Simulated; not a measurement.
## CH4AlNO, SMILES N=C[O][AlH2]: a short molecular-dynamics run, step by step

With the program through its Python package.

Contents of `ch4alno.xyz`:
```text
8

N     0.06160    1.70960   -0.23310
C     0.67600    1.09360    0.65000
O     0.57710   -0.29530    0.76430
Al   -0.32490   -1.48940   -0.24860
H    -0.62070    1.29610   -0.95390
H     1.31790    1.65960    1.32930
H    -0.30220   -3.06090    0.07900
H    -1.29270   -0.97050   -1.44280
```

The cells in order, each with its output:

In [1]:
```python
import dft as az
import numpy as np
```

In [2]:
```python
BASIS = "6-31G"
XC = "pbe"
DISPERSION = "d3bj"
N_STEPS = 20
TEMPERATURE_K = 800
```

In [3]:
```python
mol = az.Crystal.molecule_from_extxyz("ch4alno.xyz")
```

In [4]:
```python
base = mol.calculation().basis(gaussian=BASIS).functional(XC, dispersion=DISPERSION)
symbols = [site.symbol for site in mol.cartesian_sites]
start = np.array([site.position_ang for site in mol.cartesian_sites], dtype=float)
report = base.relax(force_tolerance=0.02).run().report
end = np.array(report["positions_ang"])
minimum = az.Crystal.molecule()
for symbol, place in zip(symbols, end):
    minimum = minimum.atom(symbol, place.tolist())
```

In [5]:
```python
# dynamics from the relaxed geometry
base = (
    minimum.calculation()
    .basis(gaussian=BASIS)
    .functional(XC, dispersion=DISPERSION)
    .md("nvt_langevin", timestep=1.0, steps=N_STEPS, temperature=TEMPERATURE_K, initial_velocities="maxwell_boltzmann", seed=64, friction=0.02)
)
frames = []
done = base.session().plan().execute(on_event=lambda e: frames.append(e["data"]) if e["event"] == "md_step" else None)
print("t (fs)   E_pot (eV)      E_kin (eV)   T (K)   d(0-1) (A)")
for f in frames[::2]:
    xyz = np.array(f["positions_ang"])
    print(f"{f['time_fs']:6.2f} {f['lagrangian_ev']:14.5f} {f['e_kin_ev']:10.5f} {f['temperature_k']:8.1f} {np.linalg.norm(xyz[0] - xyz[1]):9.4f}")
print("mean temperature", round(float(np.mean([f["temperature_k"] for f in frames])), 1), "K")
```
```text
t (fs)   E_pot (eV)      E_kin (eV)   T (K)   d(0-1) (A)
  0.00   -11224.92176    0.72386    700.0    1.2846
  2.00   -11224.79261    0.60838    588.3    1.3145
  4.00   -11224.61141    0.46637    451.0    1.3381
  6.00   -11224.62378    0.42197    408.1    1.3546
  8.00   -11224.54000    0.33379    322.8    1.3548
 10.00   -11224.65766    0.41993    406.1    1.3352
 12.00   -11224.76299    0.44370    429.1    1.2990
 14.00   -11224.68002    0.37500    362.6    1.2595
 16.00   -11224.65135    0.27422    265.2    1.2378
 18.00   -11224.64572    0.24505    237.0    1.2388
 20.00   -11224.61059    0.21466    207.6    1.2540
mean temperature 385.9 K
```

Notes:
- Total energies depend on the basis set; only differences at equal settings carry meaning.
- The trajectory is only some femtoseconds long, so its temperature is not equilibrated; where the script doesn't relax first, it starts from a rough generated geometry.
- The printed temperature counts all 3N degrees of freedom under Langevin dynamics, so the first row lies under the target.
- With hydrogen a step over 0.5 fs is long.
- Wall time of the script: 2.6 min on 1 thread of Arm Neoverse V1 (shared host), peak memory 0.22 GiB.
